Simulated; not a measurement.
# NiGe2: one candidate structure

Where does NiGe2 go from the start given, cubic Laves (C15) type (Fd-3m, No. 227)?

Computed with an electronic-structure code (DFT PBE, scalar-relativistic, plane waves, PAW, unless a step's input says otherwise).

### Step 1. The structure to begin with

Symmetry: Fd-3m, No. 227, cubic system. Conventional cell: a = 7.102 Å, b = 7.102 Å, c = 7.102 Å, α = 90.00°, β = 90.00°, γ = 90.00°. Ni (site symmetry -43m) is surrounded by 12 Ge at 2.94 Å and 4 Ni at 3.08 Å. Around Ge (site symmetry -3m) lie 6 Ge at 2.51 Å.

As a file:

```
CELL_PARAMETERS angstrom
0.00000 3.55086 3.55086
3.55086 0.00000 3.55086
3.55086 3.55086 0.00000
ATOMIC_POSITIONS crystal
Ni 0.00000 0.00000 0.00000
Ni 0.25000 0.25000 0.25000
Ge 0.62500 0.62500 0.62500
Ge 0.12500 0.62500 0.62500
Ge 0.62500 0.62500 0.12500
Ge 0.62500 0.12500 0.62500
```

### Step 2. A first look at the start

Input file input.yaml:

```yaml
crystal:
  lattice:
    - [0.0, 3.5508618524, 3.5508618524]
    - [3.5508618524, 0.0, 3.5508618524]
    - [3.5508618524, 3.5508618524, 0.0]
  atoms:
    - { symbol: Ni, position: [0.0, 0.0, 0.0], spin: 2.0 }
    - { symbol: Ni, position: [0.25, 0.25, 0.25], spin: 2.0 }
    - { symbol: Ge, position: [0.625, 0.625, 0.625] }
    - { symbol: Ge, position: [0.125, 0.625, 0.625] }
    - { symbol: Ge, position: [0.625, 0.625, 0.125] }
    - { symbol: Ge, position: [0.625, 0.125, 0.625] }
basis:
  ecutwfc: 420
kpoints:
  mp_grid: { grid: [4, 4, 4] }
hamiltonian:
  xc: pbe
scf:
  occupations: { method: gaussian, width: 0.1 }
  lower_state_search: "off"
output:
  forces: true
  stress: true
  eigenvalues: true
  populations: true
magnetization:
  spin_polarized: true
```

Run with:

```bash
$ dft run input.yaml --threads 1 --pin off --max-ram 2560MiB --backend cpu --events-out ev --progress --plain --runs-dir out
```

The log of the run, cut to the lines that bear on the results:

```text
[...]
SCF converged after 13 iterations
Magnetization: -0.0000 μB (46.0000 up, 46.0000 down)
Absolute magnetization: 0.0000 μB (∫|ρ↑−ρ↓|, with the PAW one-centre terms)
Spin contamination: 0.0000 ħ² per cell (⟨S²⟩ above its minimum at these occupations)
Per-site moments (μB) at R_I (Å): [(-2.17382634400863e-6, 1.2144903835759546), (-2.17382634343562e-6, 1.2144903835759546), (5.011362155411923e-8, 1.0357208791415744), (5.0113621575435925e-8, 1.0357208791415744), (5.011362165507014e-8, 1.0357208791415744), (5.0113621754438227e-8, [...]
Free energy (F): -28855.125196 eV
[...]
E sigma→0 (E₀):  -28855.120747 eV
Entropy (-TS):   -0.008898 eV (-1.483 meV/atom)
Fermi energy:    14.260372 eV
[...]
--- Forces (eV/Å), atoms counted from 1 ---
  atom   1  Ni    -0.00000000    -0.00000000    -0.00000000
  atom   2  Ni    -0.00000000     0.00000000     0.00000000
  atom   3  Ge     0.00000000    -0.00000000    -0.00000000
  atom   4  Ge     0.00000000    -0.00000000     0.00000000
  atom   5  Ge     0.00000000    -0.00000000     0.00000000
  atom   6  Ge     0.00000000     0.00000000     0.00000000
[...]
--- Stress (GPa, compression-positive) ---
       14.480672      -0.000000       0.000000
       -0.000000      14.480672      -0.000000
        0.000000       0.000000      14.480672
  P = ⅓ Tr σ = 14.4807 GPa (144.807 kbar)
--- Band table (eV; the first three rows and the last of 16) ---
[...]
--- Löwdin populations: 6 sites ---
  site symbol       q [e]    m [muB]
     0     Ni     17.5393    -0.0000
     1     Ni     17.5393    -0.0000
     2     Ge     14.0968     0.0000
     3     Ge     14.0968     0.0000
     4     Ge     14.0968     0.0000
     5     Ge     14.0968     0.0000
  spilling = 0.005805 (of n_electrons = 92.000000)
```

Wall time 18 s (1 thread of an x86-64 CPU, shared host); peak memory 0.44 GiB.

Site by site:

```tsv
atom	Löwdin electrons
Ni1	17.54
Ni2	17.54
Ge3	14.10
Ge4	14.10
Ge5	14.10
Ge6	14.10
```

The Löwdin counts miss 0.53 of the 92 electrons, which the atomic orbitals do not span, so they are no charges.

Read-out: pressure 14.5 GPa, largest force 0.00 eV/Å, gap on this mesh none (metal). Stress or forces are large, so a loose relaxation on a coarse mesh comes first.

### Step 3. Coarse relaxation

Edit input.yaml of step 2 so:

```diff
@@ -6,4 +6,4 @@
   atoms:
-    - { symbol: Ni, position: [0.0, 0.0, 0.0], spin: 2.0 }
-    - { symbol: Ni, position: [0.25, 0.25, 0.25], spin: 2.0 }
+    - { symbol: Ni, position: [0.0, 0.0, 0.0] }
+    - { symbol: Ni, position: [0.25, 0.25, 0.25] }
     - { symbol: Ge, position: [0.625, 0.625, 0.625] }
@@ -25,4 +25,6 @@
   eigenvalues: true
-  populations: true
-magnetization:
-  spin_polarized: true
+relax:
+  adjacent_minimum: "off"
+  f_tol: 0.04
+  max_steps: 70
+  cell: { stress_tol: 0.4 }
```

Run with:

```bash
$ dft run input.yaml --threads 1 --pin off --max-ram 2560MiB --backend cpu --events-out ev --progress --plain --runs-dir out
```

The log of the run:

```text
Warning: RAYON_NUM_THREADS=1 ignored (pool sized by the plan → 1); use --threads N
Engine: dft, x86_64-unknown-linux-gnu
Pseudopotentials: kind: paw
Pseudopotential: Ni, paw, valence charge 18, recommended cutoff 420 eV (normal), Ni.paw
Pseudopotential: Ge, paw, valence charge 14, recommended cutoff 420 eV (normal), Ge.paw
Functional definition: PBE
  parameter kappa = 0.804
  parameter beta = 0.06672455060314922
  exchange = pbe_x(kappa = kappa, mu = beta*pi^2/3)
  correlation = pbe_c(beta = beta)
Crystal: 6 atoms, lattice volume = 89.543 Å³
Basis set: ecut = 420 eV, 1807 PW (Γ), exchange–correlation on 72×72×72 points (8 copies of the dense FFT grid, shifted against one another)
Bands: 56, of which v1, the nominal top of the filled ones, is band 46 counted from 1 (45 counted from 0)
Symmetry: 48 space group operations
Space group: Fd-3m (ITA 227), of the structure as read, at distance tolerance 4.5e-5 Å
k-points: 8 of 64
Non-local potential: Ni, projectors of the file, l = 0: 3, l = 1: 2, l = 2: 3, l = 3: 1
Non-local potential: Ge, projectors of the file, l = 0: 2, l = 1: 2, l = 2: 3, l = 3: 1
PAW form: soft (Blöchl's): semilocal exchange-correlation on the pseudo side does not see the compensation charge
PAW one-centre angular grid: Ni, 590 points (default); XC on 64 Gauss nodes
PAW one-centre angular grid: Ge, 590 points (default); XC on 64 Gauss nodes
Initial density: superposition of atomic densities (neutral atoms: chi_scale 0, normalization atom), corrected by the library's trained network
Initial wavefunctions: pseudopotential atomic-orbital guess
Functional: x = pbe(κ = 0.804, μ = 0.2195149727645171), c = pbe(β = 0.06672455060314922)
SCF iter   1: F=—  HF=-28855.135181 eV  |F-HF|=—  |Δ(HF+E_count)|=         —  Δρ=1.31e-2  dr2=1.24e-1  ethr=1.77e-3  ⟨swp⟩=5.8  Hψ=1538  notcnv=0  defer=3
preconditioner: auto → Resta (q_TF=auto, 2.741 Å⁻¹)  ε∞=4.3  [insulator: Δε(μ)=0.274 eV  Ē_g=18.777 eV  σ=0.100 eV  W_gap=0.75  n_scr=26 (ndim 8)  ℏωp=34.2 eV  f_vac=0.000  D(μ)=1.71/eV (n_scr^D=14)  ε∞_Penn≈4.3]
SCF iter   2: F=—  HF=-28855.126851 eV  |F-HF|=—  |Δ(HF+E_count)|=   8.33e-3  Δρ=4.13e-3  dr2=1.59e-2  ethr=1.35e-4  ⟨swp⟩=1.6  Hψ=529  notcnv=0  defer=5
SCF iter   3: F=—  HF=-28855.125293 eV  |F-HF|=—  |Δ(HF+E_count)|=   1.56e-3  Δρ=1.07e-3  dr2=1.25e-3  ethr=1.72e-5  ⟨swp⟩=1.0  Hψ=416  notcnv=0  defer=5
SCF iter   4: F=—  HF=-28855.125199 eV  |F-HF|=—  |Δ(HF+E_count)|=   9.47e-5  Δρ=1.64e-4  dr2=1.39e-5  ethr=1.36e-6  ⟨swp⟩=1.8  Hψ=590  notcnv=0  defer=5
SCF iter   5: F=—  HF=-28855.125202 eV  |F-HF|=—  |Δ(HF+E_count)|=   3.05e-6  Δρ=9.06e-5  dr2=4.95e-6  ethr=1.51e-8  ⟨swp⟩=2.1  Hψ=739  notcnv=0  defer=5
SCF iter   6: F=—  HF=-28855.125196 eV  |F-HF|=—  |Δ(HF+E_count)|=   5.54e-6  Δρ=2.40e-5  dr2=3.77e-7  ethr=5.38e-9  ⟨swp⟩=2.0  Hψ=719  notcnv=0  defer=5
SCF iter   7: F=-28855.125196 eV  HF=-28855.125196 eV  |F-HF|=1.38e-8  |Δ(HF+E_count)|=   1.78e-7  Δρ=5.02e-6  dr2=1.87e-8  ethr=1.09e-10  ⟨swp⟩=7.8  Hψ=1987  notcnv=0
SCF 1 converged in 7 iterations: F = -28855.125196 eV  dr2 = 1.87e-8
relax step   1: F+E_penalty+E_count = -28855.12519618 eV  Δ(F+E_penalty+E_count) = +0.000e0 eV  max|allowed force component| = 5.782e-18 eV/Å  Δτ_max = 0.0000 Å  P = +14.481 GPa  Ω = 89.543 Å³  (7 SCF iters, dr2 threshold 1.00e-7 eV, accepted)
Crystal: 6 atoms, lattice volume = 100.727 Å³
Basis set: ecut = 420 eV, 1989 PW (Γ), exchange–correlation on 72×72×72 points (8 copies of the dense FFT grid, shifted against one another)
Initial density: handed on by an earlier stage of this run
Initial wavefunctions: those handed on with the density
iter 1 solved again at ethr=6.75e-4 eV; its pass at ethr=3.10e-3 eV (dr2=6.21e-1 eV) is discarded
SCF iter   1: F=—  HF=-28855.664455 eV  |F-HF|=—  |Δ(HF+E_count)|=         —  Δρ=2.43e-2  dr2=6.12e-1  ethr=6.75e-4  ⟨swp⟩=1.5  Hψ=2032  notcnv=0
preconditioner: auto → Resta (q_TF=auto, 2.687 Å⁻¹)  ε∞=4.1  [insulator: Δε(μ)=0.186 eV  Ē_g=18.291 eV  σ=0.100 eV  W_gap=0.76  n_scr=26 (ndim 8)  ℏωp=32.3 eV  f_vac=0.000  D(μ)=2.17/eV (n_scr^D=14)  ε∞_Penn≈4.1]
SCF iter   2: F=—  HF=-28855.633729 eV  |F-HF|=—  |Δ(HF+E_count)|=   3.07e-2  Δρ=1.07e-2  dr2=1.43e-1  ethr=6.65e-4  ⟨swp⟩=1.4  Hψ=453  notcnv=0
SCF iter   3: F=—  HF=-28855.622618 eV  |F-HF|=—  |Δ(HF+E_count)|=   1.11e-2  Δρ=2.71e-3  dr2=7.84e-3  ethr=1.55e-4  ⟨swp⟩=1.5  Hψ=453  notcnv=0
SCF iter   4: F=—  HF=-28855.621824 eV  |F-HF|=—  |Δ(HF+E_count)|=   7.93e-4  Δρ=2.68e-4  dr2=8.25e-5  ethr=8.53e-6  ⟨swp⟩=2.8  Hψ=784  notcnv=0
SCF iter   5: F=—  HF=-28855.621804 eV  |F-HF|=—  |Δ(HF+E_count)|=   2.04e-5  Δρ=9.77e-5  dr2=4.42e-6  ethr=8.97e-8  ⟨swp⟩=2.0  Hψ=671  notcnv=0
SCF iter   6: F=—  HF=-28855.621807 eV  |F-HF|=—  |Δ(HF+E_count)|=   3.39e-6  Δρ=3.35e-5  dr2=7.36e-7  ethr=6.52e-10  ⟨swp⟩=7.1  Hψ=2125  notcnv=0
SCF iter   7: F=-28855.621808 eV  HF=-28855.621808 eV  |F-HF|=9.50e-8  |Δ(HF+E_count)|=   3.52e-7  Δρ=1.19e-5  dr2=1.37e-7  ethr=6.52e-10  ⟨swp⟩=4.0  Hψ=1304  notcnv=0
SCF 2 converged in 7 iterations: F = -28855.621808 eV  dr2 = 1.37e-7
relax step   2: F+E_penalty+E_count = -28855.62180776 eV  Δ(F+E_penalty+E_count) = -4.966e-1 eV  max|allowed force component| = 1.003e-17 eV/Å  Δτ_max = 0.0000 Å  P = +1.176 GPa  Ω = 100.727 Å³  energy of the carried Pulay correction = -3.471e-3 eV  (7 SCF iters, dr2 threshold 6.00e-7 eV, accepted)
Crystal: 6 atoms, lattice volume = 101.851 Å³
iter 1 solved again at ethr=5.05e-6 eV; its pass at ethr=3.10e-3 eV (dr2=4.64e-3 eV) is discarded
SCF iter   1: F=—  HF=-28855.626753 eV  |F-HF|=—  |Δ(HF+E_count)|=         —  Δρ=2.19e-3  dr2=5.13e-3  ethr=5.05e-6  ⟨swp⟩=2.0  Hψ=1832  notcnv=0
preconditioner: auto → Resta (q_TF=auto, 2.682 Å⁻¹)  ε∞=4.1  [insulator: Δε(μ)=0.231 eV  Ē_g=18.193 eV  σ=0.100 eV  W_gap=0.76  n_scr=26 (ndim 8)  ℏωp=32.1 eV  f_vac=0.000  D(μ)=1.84/eV (n_scr^D=14)  ε∞_Penn≈4.1]
SCF iter   2: F=—  HF=-28855.626453 eV  |F-HF|=—  |Δ(HF+E_count)|=   3.00e-4  Δρ=8.62e-4  dr2=1.02e-3  ethr=5.05e-6  ⟨swp⟩=1.0  Hψ=448  notcnv=0
SCF iter   3: F=—  HF=-28855.626364 eV  |F-HF|=—  |Δ(HF+E_count)|=   8.91e-5  Δρ=1.38e-4  dr2=2.87e-5  ethr=1.11e-6  ⟨swp⟩=1.0  Hψ=448  notcnv=0
SCF iter   4: F=—  HF=-28855.626362 eV  |F-HF|=—  |Δ(HF+E_count)|=   2.07e-6  Δρ=5.30e-5  dr2=1.63e-6  ethr=3.12e-8  ⟨swp⟩=2.0  Hψ=532  notcnv=0
iter 5 did not close the SCF: its close was put off for the readings that it lacked (scf_convergence_deferred on its scf_iter line)
SCF iter   5: F=-28855.626362 eV  HF=-28855.626362 eV  |F-HF|=7.23e-8  |Δ(HF+E_count)|=   4.45e-8  Δρ=8.08e-6  dr2=7.18e-8  ethr=1.77e-9  ⟨swp⟩=2.5  Hψ=747  notcnv=0
SCF iter   6: F=-28855.626362 eV  HF=-28855.626362 eV  |F-HF|=1.77e-8  |Δ(HF+E_count)|=   5.09e-9  Δρ=4.68e-6  dr2=1.78e-8  ethr=7.81e-11  ⟨swp⟩=2.2  Hψ=1478  notcnv=0
SCF 3 converged in 6 iterations: F = -28855.626362 eV  dr2 = 1.78e-8
relax step   3: F+E_penalty+E_count = -28855.62636212 eV  Δ(F+E_penalty+E_count) = -4.554e-3 eV  max|allowed force component| = 3.710e-18 eV/Å  Δτ_max = 0.0000 Å  P = +0.223 GPa  Ω = 101.851 Å³  energy of the carried Pulay correction = -3.797e-3 eV  (6 SCF iters, dr2 threshold 6.00e-7 eV, accepted)
Initial wavefunctions: pseudopotential atomic-orbital guess (no wavefunctions were taken with the density)
iter 1 solved again at ethr=3.86e-7 eV; its pass at ethr=3.10e-3 eV (dr2=3.55e-4 eV) is discarded
SCF iter   1: F=—  HF=-28855.601872 eV  |F-HF|=—  |Δ(HF+E_count)|=         —  Δρ=2.63e-3  dr2=1.91e-4  ethr=3.86e-7  ⟨swp⟩=3.0  Hψ=2464  notcnv=0
preconditioner: auto → Resta (q_TF=auto, 2.682 Å⁻¹)  ε∞=4.1  [insulator: Δε(μ)=0.234 eV  Ē_g=18.190 eV  σ=0.100 eV  W_gap=0.75  n_scr=26 (ndim 8)  ℏωp=32.1 eV  f_vac=0.000  D(μ)=1.79/eV (n_scr^D=14)  ε∞_Penn≈4.1]
SCF iter   2: F=—  HF=-28855.623489 eV  |F-HF|=—  |Δ(HF+E_count)|=   2.16e-2  Δρ=1.34e-3  dr2=5.11e-5  ethr=2.07e-7  ⟨swp⟩=2.0  Hψ=549  notcnv=0
SCF iter   3: F=—  HF=-28855.629915 eV  |F-HF|=—  |Δ(HF+E_count)|=   6.43e-3  Δρ=4.03e-4  dr2=6.00e-6  ethr=5.55e-8  ⟨swp⟩=1.9  Hψ=471  notcnv=0
SCF iter   4: F=—  HF=-28855.630550 eV  |F-HF|=—  |Δ(HF+E_count)|=   6.35e-4  Δρ=1.09e-5  dr2=9.53e-8  ethr=6.52e-9  ⟨swp⟩=1.4  Hψ=452  notcnv=0
SCF iter   5: F=—  HF=-28855.630550 eV  |F-HF|=—  |Δ(HF+E_count)|=   2.57e-8  Δρ=3.03e-6  dr2=6.17e-9  ethr=1.04e-10  ⟨swp⟩=2.0  Hψ=787  notcnv=0
SCF iter   6: F=-28855.630550 eV  HF=-28855.630550 eV  |F-HF|=1.98e-9  |Δ(HF+E_count)|=   1.43e-9  Δρ=1.39e-6  dr2=1.45e-9  ethr=4.17e-12  ⟨swp⟩=4.0  Hψ=1533  notcnv=0
SCF 4 converged in 6 iterations: F = -28855.630550 eV  dr2 = 1.45e-9
relax step   4: F+E_penalty+E_count = -28855.63055049 eV  Δ(F+E_penalty+E_count) = -4.188e-3 eV  max|allowed force component| = 5.397e-18 eV/Å  Δτ_max = 0.0000 Å  P = +0.283 GPa  Ω = 101.851 Å³  stress off target by 2.83e-1 GPa  SCF on the basis re-selected at this cell (its energy is not comparable with the rows above)  (6 SCF iters)
basis re-selected at this cell: Δ(F+E_penalty+E_count) = -4.188e-3 eV, ΔP = +0.060 GPa vs the last step (what re-selecting the basis moved, of the pressure what is left beyond the Pulay correction that the steps carried, after the strain that the cell walked since its last selection, with what the two solves' SCF thresholds leave and, on support functions, any second-order correction that the steps lacked; it is no measure of the basis error at this ecutwfc). This SCF's stress stands 2.83e-1 GPa from its target on what of the cell is left free (relax.cell.stress_tol is 4.00e-1 GPa) and its largest allowed force component is 5.40e-18 eV/Å (relax.f_tol is 4.00e-2 eV/Å): within both
SCF converged after 6 iterations
Free energy (F): -28855.630550 eV
Harris-Foulkes:  -28855.630550 eV  (|F-HF|=1.98e-9)
Internal energy: -28855.621543 eV  (E = F + TS)
E sigma→0 (E₀):  -28855.626047 eV
Entropy (-TS):   -0.009008 eV (-1.501 meV/atom)
Fermi energy:    12.060861 eV
--- Per-component energies (eV) ---
  E_band       = -1172.997702
  E_kinetic    = 1011.242514
  E_local      = -16716.576144  (includes V_loc(G=0)·N_el)
  E_nonlocal   = 2963.988407
  E_hartree    = 7182.990526
  E_xc         = -467.938719
  E_vxc        = -471.287290  (∫ρ·V_xc dr)
  E_paw        = -11352.113507  (= ΣΔE_a)
  E_vpaw       = -2326.350978  (= ΣTr[D̂ρ^β])
  E_aug_tail   = 0.002295  (compensation charges beyond the density's cutoff)
  E_ewald      = -11477.216913
  E_smearing   = -0.009008  (= −TS)
  E_closure    = 0.000000  (closes the sum)
  Σ components = -28855.630550   (vs F -28855.630550, Δ=0.00e0)
--- Forces (eV/Å), atoms counted from 1 ---
  atom   1  Ni     0.00000000     0.00000000    -0.00000000
  atom   2  Ni    -0.00000000    -0.00000000     0.00000000
  atom   3  Ge     0.00000000    -0.00000000    -0.00000000
  atom   4  Ge     0.00000000    -0.00000000     0.00000000
  atom   5  Ge     0.00000000    -0.00000000     0.00000000
  atom   6  Ge     0.00000000     0.00000000    -0.00000000
  max |Σ_I F_I| component: 2.31e-18 eV/Å
--- Stress (GPa, compression-positive) ---
        0.282765      -0.000000      -0.000000
       -0.000000       0.282765       0.000000
       -0.000000      -0.000000       0.282765
  P = ⅓ Tr σ = 0.2828 GPa (2.828 kbar)
--- Band table (eV; the first three rows and the last of 8) ---
  k-point 0: bands = ["-90.2069", "-90.2065", "-50.6444", "-50.6444", "-50.6444", "-50.6415", "-50.6415", "-50.6415", "-13.1839", "-13.0757", "-13.0757", "-13.0757", "-13.0610", "-13.0610", "-12.9130", "-12.9130", "-12.9130", "-12.8350", "-12.8350", "-12.8350", "-12.8287", "-12.8287", "-12.8287", "-12.8263", "-12.8263", "-12.7364", "-12.7364", "-12.7364", "-1.5064", "5.0396", "5.9408", "5.9408", "5.9408", "7.7521", "7.7521", "7.7521", "9.1912", "9.1912", "10.5812", "11.1587", "11.1587", "11.1587", "11.3711", "11.3711", "11.8769", "11.8769", "11.8769", "12.9395", "12.9395", "14.3511", "14.3511", "14.3511", "15.6162", "19.7325", "19.7325", "19.7325"]
  k-point 1: bands = ["-90.2069", "-90.2065", "-50.6445", "-50.6445", "-50.6442", "-50.6416", "-50.6414", "-50.6414", "-13.1531", "-13.0649", "-13.0649", "-13.0628", "-13.0249", "-13.0249", "-12.9128", "-12.9025", "-12.9025", "-12.8707", "-12.8491", "-12.8491", "-12.8351", "-12.8327", "-12.8327", "-12.8291", "-12.8291", "-12.7751", "-12.7751", "-12.7364", "-1.1150", "2.9348", "5.4871", "5.4871", "6.2824", "8.2841", "8.2841", "9.3122", "9.6742", "9.6742", "10.9765", "11.1515", "11.1515", "11.3369", "11.3369", "11.4179", "11.6568", "11.6568", "12.2156", "12.4018", "12.4018", "13.9558", "16.3300", "16.3300", "16.9368", "16.9378", "16.9378", "18.3633"]
  k-point 2: bands = ["-90.2068", "-90.2066", "-50.6446", "-50.6446", "-50.6440", "-50.6418", "-50.6413", "-50.6413", "-13.1252", "-13.0607", "-13.0607", "-13.0172", "-12.9432", "-12.9295", "-12.9295", "-12.9225", "-12.9225", "-12.9118", "-12.8657", "-12.8657", "-12.8609", "-12.8609", "-12.8353", "-12.8298", "-12.8298", "-12.8112", "-12.8112", "-12.7365", "-0.4431", "1.4644", "5.1961", "5.1961", "6.0360", "8.4291", "8.4291", "10.4592", "10.4710", "10.4710", "11.2036", "11.2036", "11.2317", "11.2317", "11.3275", "11.4534", "11.4534", "12.4165", "12.6584", "13.1650", "13.5199", "13.5199", "13.6673", "13.6673", "17.1595", "18.3684", "19.0414", "19.0414"]
  k-point 7: bands = ["-90.2067", "-90.2067", "-50.6448", "-50.6448", "-50.6429", "-50.6429", "-50.6411", "-50.6411", "-13.0440", "-13.0440", "-13.0400", "-13.0400", "-12.9526", "-12.9526", "-12.9321", "-12.9321", "-12.8877", "-12.8877", "-12.8839", "-12.8839", "-12.8523", "-12.8523", "-12.8336", "-12.8336", "-12.8322", "-12.8322", "-12.8073", "-12.8073", "0.5651", "0.5651", "4.0733", "4.0733", "8.6749", "8.6749", "8.8487", "8.8487", "10.7182", "10.7182", "10.9664", "10.9664", "11.1801", "11.1801", "11.4728", "11.4728", "11.5656", "11.5656", "13.3646", "13.3646", "13.8504", "13.8504", "16.4428", "16.4428", "17.5518", "17.5518", "17.6702", "17.6702"]
--- Relaxed structure (3 steps of the walk, 3 accepted, 1 SCFs on fresh bases) ---
  F+E_penalty+E_count = -28855.63055049 eV   max|allowed force component| = 5.397e-18 eV/Å   (the final SCF, on the basis selected at the relaxed cell)
  cell:  # Å, volume = 101.8513 Å³
    - [1.3502735887173314e-33, 3.7066263363866367, 3.7066263363866367]
    - [3.7066263363866367, -6.432907191530682e-34, 3.7066263363866367]
    - [3.7066263363866367, 3.7066263363866367, -5.732293537007539e-35]
  atoms:
    - { symbol: Ni, position: [-3.335844283097805e-33, 9.756441989588731e-33, 9.667493930174899e-34] }
    - { symbol: Ni, position: [0.25, 0.25, 0.25] }
    - { symbol: Ge, position: [0.625, 0.625, 0.625] }
    - { symbol: Ge, position: [0.125, 0.625, 0.625] }
    - { symbol: Ge, position: [0.625, 0.625, 0.125] }
    - { symbol: Ge, position: [0.625, 0.125, 0.625] }
```

Wall time 26 s (1 thread of an x86-64 CPU, shared host); peak memory 0.41 GiB.

Step by step:

| step | energy from step 1 (eV/cell) | largest force component (eV/Å) | pressure (GPa) | volume (Å³) |
| --- | --- | --- | --- | --- |
| 1 | 0.0000 | 0.0000 | 14.48 | 89.54 |
| 2 | -0.4966 | 0.0000 | 1.18 | 100.73 |
| 3 | -0.5012 | 0.0000 | 0.22 | 101.85 |
| 4 | -0.5054 | 0.0000 | 0.28 | 101.85 |

Step 1 is the start. Step 4 repeats the geometry before it on a plane-wave basis chosen anew for that cell, so its energy need not be comparable with the rows above.

Lengths and angles in the start's conventional setting:

|  | before | after | change |
| --- | --- | --- | --- |
| a (Å) | 7.102 | 7.413 | +4.4 % |
| b (Å) | 7.102 | 7.413 | +4.4 % |
| c (Å) | 7.102 | 7.413 | +4.4 % |
| volume (Å³/atom) | 14.92 | 16.98 | +13.7 % |
| shortest distance (Å) | 2.511 | 2.621 | +4.4 % |
| space group (0.01 Å) | Fd-3m | Fd-3m | same |

The run keeps the 48 symmetry operations of the start, so it could not have lowered the symmetry.

(Continued in part 2 of 2.)
